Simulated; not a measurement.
# BaNb: one candidate of a structure search, part 4 of 4

Where does this trial cell of BaNb go when cell and atoms are let free?

DFT PBE, scalar-relativistic, plane waves, PAW. Earlier steps stand in the parts before.

### Step 7. Changing settings: occupations.method cold, occupations.width 0.15, chi_scale 0.0

File input.yaml:

```yaml
crystal:
  lattice:
    - [0.0, 3.4675797909, 3.4675797909]
    - [3.4675797909, 0.0, 3.4675797909]
    - [3.4675797909, 3.4675797909, 0.0]
  atoms:
    - { symbol: Ba, position: [0.0, 0.0, 0.0], spin: 0.27 }
    - { symbol: Nb, position: [0.5, 0.5, 0.5], spin: 3.26 }
basis:
  ecutwfc: 420
kpoints:
  mp_grid: { grid: [14, 14, 14] }
hamiltonian:
  xc: pbe
scf:
  occupations: { method: cold, width: 0.15 }
  initial_density: { chi_scale: 0.0 }
output:
  forces: true
  eigenvalues: true
  stress: true
magnetization:
  spin_polarized: true
```

Run with:

```
$ dft run input.yaml --threads 1 --pin off --max-ram 2560MiB --backend cpu --events-out ev --progress --plain --runs-dir out
```

What it wrote:

```text
Warning: RAYON_NUM_THREADS=1 ignored (pool sized by the plan → 1); use --threads N
Engine: dft, x86_64-unknown-linux-gnu
Pseudopotentials: kind: paw
Pseudopotential: Ba, paw, valence charge 10, recommended cutoff 420 eV (normal), Ba.paw
Pseudopotential: Nb, paw, valence charge 13, recommended cutoff 420 eV (normal), Nb.paw
Functional definition: PBE
  parameter kappa = 0.804
  parameter beta = 0.06672455060314922
  exchange = pbe_x(kappa = kappa, mu = beta*pi^2/3)
  correlation = pbe_c(beta = beta)
Crystal: 2 atoms, lattice volume = 83.389 Å³
Basis set: ecut = 420 eV, 1639 PW (Γ), exchange–correlation on 72×72×72 points (8 copies of the dense FFT grid, shifted against one another)
Bands: 18, of which v1, the nominal top of the filled ones, is band 12 counted from 1 (11 counted from 0)
Symmetry: 48 space group operations
Space group: Fm-3m (ITA 225), of the structure as read, at distance tolerance 4.4e-5 Å
Magnetic group: BNS 225.116 (UNI 1618), of the structure as read, at distance tolerance 4.4e-5 Å
k-points: 104 of 2744
Non-local potential: Ba, projectors of the file, l = 0: 3, l = 1: 2, l = 2: 2, l = 3: 2
Non-local potential: Nb, projectors of the file, l = 0: 3, l = 1: 2, l = 2: 2, l = 3: 1
PAW form: soft (Blöchl's): semilocal exchange-correlation on the pseudo side does not see the compensation charge
PAW one-centre angular grid: Ba, 194 points (default); XC on 64 Gauss nodes
PAW one-centre angular grid: Nb, 590 points (default); XC on 64 Gauss nodes
Initial density: superposition of atomic densities (chi_scale 0, normalization cell)
Starting moments: Σ|m| = 3.53 μB on 2 of 2 sites
Initial wavefunctions: pseudopotential atomic-orbital guess
Functional: x = pbe(κ = 0.804, μ = 0.2195149727645171), c = pbe(β = 0.06672455060314922)
SCF iter   1: F=—  HF=-10497.907961 eV  |F-HF|=—  |Δ(HF+E_count)|=         —  Δρ=2.62e-2 (↑2.62e-2 ↓7.06e-3)  dr2=1.77e0  dr2_m=1.10e-1  M=3.138 μB ∫|m|=3.140 μB  β_m=0.30  ethr=3.10e-3  ⟨swp⟩=7.3  Hψ=23965  notcnv=0
Mixer restart at iter 1: flushing history
preconditioner: auto → Kerker (q_TF=auto, 2.201 Å⁻¹)  [metal: Δε(μ)=0.000 eV  Ē_g=8.619 eV  σ=0.150 eV  W_gap=0.00  n_scr=14 (ndim 8)  ℏωp=14.7 eV  f_vac=0.000  D(μ)=4.65/eV (n_scr^D=58)]
spin=Collinear: Kerker preconditioning applied to the charge; magnetization (m = ρ↑ − ρ↓) channel mixes plain (no charge-response kernel on spin).
SCF iter   2: F=—  HF=-10497.885655 eV  |F-HF|=—  |Δ(HF+E_count)|=   2.23e-2  Δρ=1.56e-2 (↑1.56e-2 ↓6.10e-3)  dr2=7.30e-1  dr2_m=3.74e-2  M=3.218 μB ∫|m|=3.221 μB  β_m=0.54  ethr=3.10e-3  ⟨swp⟩=2.6  Hψ=6842  notcnv=0  defer=113
SCF iter   3: F=—  HF=-10497.773182 eV  |F-HF|=—  |Δ(HF+E_count)|=   1.12e-1  Δρ=6.48e-3 (↑6.48e-3 ↓4.18e-3)  dr2=1.74e-2  dr2_m=1.73e-2  M=3.539 μB ∫|m|=3.544 μB  β_m=0.77  ethr=3.10e-3  ⟨swp⟩=2.9  Hψ=6504  notcnv=0  defer=120
SCF iter   4: F=—  HF=-10497.824299 eV  |F-HF|=—  |Δ(HF+E_count)|=   5.11e-2  Δρ=2.19e-3 (↑2.19e-3 ↓1.17e-3)  dr2=5.36e-3  dr2_m=1.83e-3  M=3.782 μB ∫|m|=3.786 μB  β_m=0.88  ethr=7.58e-5  ⟨swp⟩=2.0  Hψ=7767  notcnv=0  defer=123
SCF iter   5: F=—  HF=-10497.831398 eV  |F-HF|=—  |Δ(HF+E_count)|=   7.10e-3  Δρ=1.59e-3 (↑1.59e-3 ↓8.92e-4)  dr2=2.19e-3  dr2_m=1.08e-3  M=3.890 μB ∫|m|=3.893 μB  β_m=0.94  ethr=2.33e-5  ⟨swp⟩=2.0  Hψ=4622  notcnv=0  defer=125
SCF iter   6: F=—  HF=-10497.833581 eV  |F-HF|=—  |Δ(HF+E_count)|=   2.18e-3  Δρ=2.49e-4 (↑2.13e-4 ↓2.49e-4)  dr2=7.45e-5  dr2_m=2.76e-5  M=4.017 μB ∫|m|=4.019 μB  β_m=0.97  ethr=9.53e-6  ⟨swp⟩=2.4  Hψ=6590  notcnv=0  defer=133
SCF iter   7: F=—  HF=-10497.833745 eV  |F-HF|=—  |Δ(HF+E_count)|=   1.64e-4  Δρ=1.54e-4 (↑1.54e-4 ↓9.73e-5)  dr2=1.63e-5  dr2_m=1.07e-5  M=4.039 μB ∫|m|=4.041 μB  β_m=0.99  ethr=3.24e-7  ⟨swp⟩=2.0  Hψ=6101  notcnv=0  defer=133
SCF iter   8: F=—  HF=-10497.803733 eV  |F-HF|=—  |Δ(HF+E_count)|=         —  Δρ=4.98e-4 (↑4.98e-4 ↓2.34e-4)  dr2=7.90e-5  dr2_m=6.44e-5  M=4.081 μB ∫|m|=4.082 μB  β_m=0.99  ethr=7.08e-8  ⟨swp⟩=2.0  Hψ=6260  notcnv=0  defer=134
Mixer restart at iter 8: flushing history
iteration 8: the input's own smearing fills from here on; a Gaussian of 0.15 eV has filled iterations ahead of it
SCF iter   9: F=—  HF=-10497.803848 eV  |F-HF|=—  |Δ(HF+E_count)|=   1.16e-4  S|Δr|=    0.00e0  Δρ=2.13e-4 (↑2.13e-4 ↓1.25e-4)  dr2=4.80e-5  dr2_m=1.75e-5  M=4.097 μB ∫|m|=4.098 μB  β_m=0.99  ethr=7.08e-8  ⟨swp⟩=2.0  Hψ=5952  notcnv=0  defer=134
SCF iter  10: F=—  HF=-10497.803878 eV  |F-HF|=—  |Δ(HF+E_count)|=   3.00e-5  S|Δr|=    0.00e0  Δρ=6.50e-5 (↑6.50e-5 ↓5.14e-5)  dr2=6.45e-6  dr2_m=1.43e-6  M=4.103 μB ∫|m|=4.104 μB  β_m=0.98  ethr=7.08e-8  ⟨swp⟩=2.4  Hψ=5949  notcnv=0  defer=134
SCF iter  11: F=—  HF=-10497.803891 eV  |F-HF|=—  |Δ(HF+E_count)|=   1.24e-5  S|Δr|=    0.00e0  Δρ=1.05e-4 (↑1.05e-4 ↓5.18e-5)  dr2=1.31e-5  dr2_m=4.10e-6  M=4.111 μB ∫|m|=4.112 μB  β_m=0.98  ethr=2.80e-8  ⟨swp⟩=2.1  Hψ=5313  notcnv=0  defer=134
SCF iter  12: F=—  HF=-10497.803900 eV  |F-HF|=—  |Δ(HF+E_count)|=   9.18e-6  S|Δr|=    0.00e0  Δρ=4.04e-5 (↑4.04e-5 ↓1.48e-5)  dr2=2.41e-6  dr2_m=4.90e-7  M=4.120 μB ∫|m|=4.121 μB  β_m=0.99  ethr=2.80e-8  ⟨swp⟩=2.0  Hψ=5916  notcnv=0  defer=134
SCF iter  13: F=-10497.803900 eV  HF=-10497.803900 eV  |F-HF|=2.20e-8  |Δ(HF+E_count)|=   1.49e-7  S|Δr|=    0.00e0  Δρ=3.31e-6 (↑3.31e-6 ↓2.59e-6)  dr2=8.81e-9  dr2_m=4.26e-9  M=4.122 μB ∫|m|=4.123 μB  ethr=4.35e-10  ⟨swp⟩=7.5  Hψ=19011  notcnv=0
SCF 1 converged in 13 iterations: F = -10497.803900 eV  dr2 = 8.81e-9
this state was not tested for a lower state beside it, because cold or Methfessel-Paxton smearing, or corrected tetrahedra, fill the levels in a way that the test cannot read (fill_not_monotonic; see scf.lower_state_search)
SCF converged after 13 iterations
Magnetization: 4.1224 μB (13.5612 up, 9.4388 down)
Absolute magnetization: 4.1229 μB (∫|ρ↑−ρ↓|, with the PAW one-centre terms)
Spin contamination: 0.0433 ħ² per cell (⟨S²⟩ above its minimum at these occupations)
Per-site moments (μB) at R_I (Å): [(0.24579070874135972, 1.4303766637462498), (2.956408487829251, 1.4303766637462498)]
Free energy (F): -10497.803900 eV
Harris-Foulkes:  -10497.803900 eV  (|F-HF|=2.20e-8)
Internal energy: -10497.805200 eV  (E = F + TS)
E sigma→0 (E₀):  -10497.804333 eV
Entropy (-TS):   0.001300 eV (0.650 meV/atom)
Fermi energy:    7.609867 eV
--- Per-component energies (eV) ---
  E_band       = -255.456954
  E_kinetic    = 560.728853
  E_local      = -1542.032827  (includes V_loc(G=0)·N_el)
  E_nonlocal   = 183.044691
  E_hartree    = 516.136710
  E_xc         = -340.023341
  E_vxc        = -343.921201  (∫ρ·V_xc dr)
  E_paw        = -8301.121338  (= ΣΔE_a)
  E_vpaw       = -145.551777  (= ΣTr[D̂ρ^β])
  E_aug_tail   = 0.000006  (compensation charges beyond the density's cutoff)
  E_ewald      = -1574.537954
  E_smearing   = 0.001300  (= −TS)
  E_closure    = 0.000000  (closes the sum)
  Σ components = -10497.803900   (vs F -10497.803900, Δ=0.00e0)
--- Forces (eV/Å), atoms counted from 1 ---
  atom   1  Ba    -0.00000000     0.00000000     0.00000000
  atom   2  Nb     0.00000000    -0.00000000     0.00000000
  max |Σ_I F_I| component: 3.72e-29 eV/Å
--- Stress (GPa, compression-positive) ---
       -0.021087       0.000000       0.000000
       -0.000000      -0.021087       0.000000
       -0.000000       0.000000      -0.021087
  P = ⅓ Tr σ = -0.0211 GPa (-0.211 kbar)
--- Band table (eV; the first three rows and the last of 208) ---
  k-point 0 ↑: bands = ["-47.6288", "-23.8497", "-23.8497", "-23.8497", "-20.0434", "-5.2457", "-5.2457", "-5.2457", "4.0004", "6.2557", "6.2557", "6.5248", "6.5248", "6.5248", "11.9597", "11.9597", "11.9597", "12.4996"]
  k-point 1 ↑: bands = ["-47.6288", "-23.8501", "-23.8497", "-23.8497", "-20.0423", "-5.2601", "-5.2492", "-5.2492", "4.0767", "6.2937", "6.2937", "6.5246", "6.5580", "6.5580", "11.5884", "11.8333", "11.8333", "12.4772"]
  k-point 2 ↑: bands = ["-47.6288", "-23.8513", "-23.8498", "-23.8498", "-20.0391", "-5.3000", "-5.2589", "-5.2589", "4.3000", "6.4055", "6.4055", "6.5283", "6.6545", "6.6545", "10.9306", "11.3752", "11.3752", "12.2358"]
  k-point 103 ↓: bands = ["-46.0461", "-22.0351", "-22.0344", "-22.0338", "-19.9087", "-5.2476", "-5.2209", "-5.2016", "7.5254", "7.6810", "7.9846", "8.6685", "9.4356", "9.7945", "10.2102", "10.6315", "11.0094", "12.6042"]
```

Wall time 11 s (1 thread of Intel Xeon 6975P-C (Granite Rapids), shared host); peak memory 0.64 GiB.

| run | ending | energy change | pressure (GPa) | gap (eV) | abs. moment (μB) | force (eV/Å) | cycles | time |
| --- | --- | --- | --- | --- | --- | --- | --- | --- |
| step 6 | converged | 0 | 0.0 | 0.00 | 4.14 | 0.00 | - | 22 s |
| variant | converged | +0.5 meV/atom (σ→0) | 0.0 | 0.00 | 4.12 | 0.00 | 13 | 11 s |

Changing the smearing and start leaves the energy as it was (+0.5 meV/atom).

### Step 8. Outcome

This closing draws on all 4 parts. Changes of volume or cell count from the first structure of part 1.

| quantity | value |
| --- | --- |
| symmetry at the end (tolerance 0.05 Å) | space group Fm-3m (No. 225) |
| conventional cell | a = 6.935 Å, b = 6.935 Å, c = 6.935 Å, α = 90.00°, β = 90.00°, γ = 90.00° |
| volume | 41.69 Å³/atom |
| energy over the elements | +2.01 eV/atom |
| gap on the mesh | none (metal) |
| total moment | 4.14 μB/cell |

**Reading.** The space group Fm-3m (No. 225) is kept, and the volume per atom grows by 70.5 % from the first guess. The formation energy is positive, so the separate elements lie lower. No finished test with a distortion of lower symmetry is shown, so the end may be a saddle point. Other magnetic orders were not searched.
